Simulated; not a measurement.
# Zn4Ag4F11: the cost of one run

Computed with an electronic-structure code (DFT PBE, scalar-relativistic, plane waves, PAW, unless a step's input says otherwise).

4 further runs of the same task are left out: 4 set aside as unsound or not needed.

### 1 The starting structure

The structure is tetragonal, space group I4/mmm (No. 139). Conventional cell: a = 8.137 Å, b = 8.137 Å, c = 8.137 Å, α = 90.00°, β = 90.00°, γ = 90.00°. Zn (site symmetry 4mm) is surrounded by 5 F at 2.03 Å. Zn (site symmetry -4m2) is surrounded by 6 F at 2.03 Å. Ag (site symmetry m2m) has 11 F at 2.88 Å as nearest neighbours. Around F (site symmetry 4/mmm) lie 2 Zn at 2.03 Å and 4 Ag at 2.88 Å. Around F (site symmetry mmm) lie 2 Zn at 2.03 Å and 4 Ag at 2.88 Å. Around F (site symmetry m) lie 2 Zn at 2.03 Å and 4 Ag at 2.88 Å.

The input asks for a charge of +1 e on the cell.

Coordinates:

```cif
data_structure
_symmetry_space_group_name_H-M 'I4/mmm'
_symmetry_Int_Tables_number 139
_cell_length_a 8.1366
_cell_length_b 8.1366
_cell_length_c 8.1366
_cell_angle_alpha 90.000
_cell_angle_beta 90.000
_cell_angle_gamma 90.000
_cell_volume 538.67
loop_
_atom_site_label
_atom_site_type_symbol
_atom_site_symmetry_multiplicity
_atom_site_Wyckoff_symbol
_atom_site_fract_x
_atom_site_fract_y
_atom_site_fract_z
_atom_site_occupancy
Zn1 Zn 4 e 0.00000 0.00000 0.25000 1
Zn2 Zn 4 d 0.00000 0.50000 0.25000 1
Ag1 Ag 8 h 0.75000 0.75000 0.00000 1
F1 F 2 b 0.00000 0.00000 0.50000 1
F2 F 4 c 0.50000 0.00000 0.50000 1
F3 F 16 n 0.75000 0.00000 0.25000 1
```

It is built from the cell relaxed beforehand with the same method (13.47 Å³/atom).

### 2 The vacancy and the jump

The supercell lacks one F atom, at fractional position (0.250, 0.250, 0.500), and holds 19 atoms and a charge of +1 e on a uniform background. Atom 12 (F), 2.88 Å away, is to jump into the empty site. The cell is fixed.

### 3 Relaxing around the vacancy

The input, input.yaml:

```yaml
crystal:
  lattice:
    - [-4.0682882516, 4.0682882516, 4.0682882516]
    - [4.0682882516, -4.0682882516, 4.0682882516]
    - [4.0682882516, 4.0682882516, -4.0682882516]
  atoms:
    - { symbol: Zn, position: [0.5, 0.5, 0.5] }
    - { symbol: Zn, position: [0.0, 0.0, 0.5] }
    - { symbol: Zn, position: [0.0, 0.5, 0.0] }
    - { symbol: Zn, position: [0.5, 0.0, 0.0] }
    - { symbol: Ag, position: [0.0, 0.0, 0.0] }
    - { symbol: Ag, position: [0.5, 0.5, 0.0] }
    - { symbol: Ag, position: [0.5, 0.0, 0.5] }
    - { symbol: Ag, position: [0.0, 0.5, 0.5] }
    - { symbol: F, position: [0.75, 0.75, 0.5] }
    - { symbol: F, position: [0.75, 0.25, 0.0] }
    - { symbol: F, position: [0.25, 0.75, 0.0] }
    - { symbol: F, position: [0.5, 0.25, 0.25] }
    - { symbol: F, position: [0.0, 0.75, 0.25] }
    - { symbol: F, position: [0.0, 0.25, 0.75] }
    - { symbol: F, position: [0.5, 0.75, 0.75] }
    - { symbol: F, position: [0.25, 0.5, 0.25] }
    - { symbol: F, position: [0.75, 0.0, 0.25] }
    - { symbol: F, position: [0.75, 0.5, 0.75] }
    - { symbol: F, position: [0.25, 0.0, 0.75] }
total_charge: 1
basis:
  ecutwfc: 420
kpoints:
  mp_grid: { grid: [4, 4, 4] }
hamiltonian:
  xc: pbe
scf:
  occupations: { method: gaussian, width: 0.05 }
output:
  forces: true
  stress: true
  eigenvalues: true
relax:
  adjacent_minimum: "off"
  f_tol: 0.02
  max_steps: 50
```

Launch:

```bash
> dft run input.yaml --threads 4 --pin off --max-ram 9216MiB --backend cpu --events-out ev --progress --plain --runs-dir out
```

Q: Estimate wall time and peak memory on 4 threads of Intel Xeon 6975P-C (Granite Rapids), shared host.

About 53 s, with a peak of 1.2 GiB.
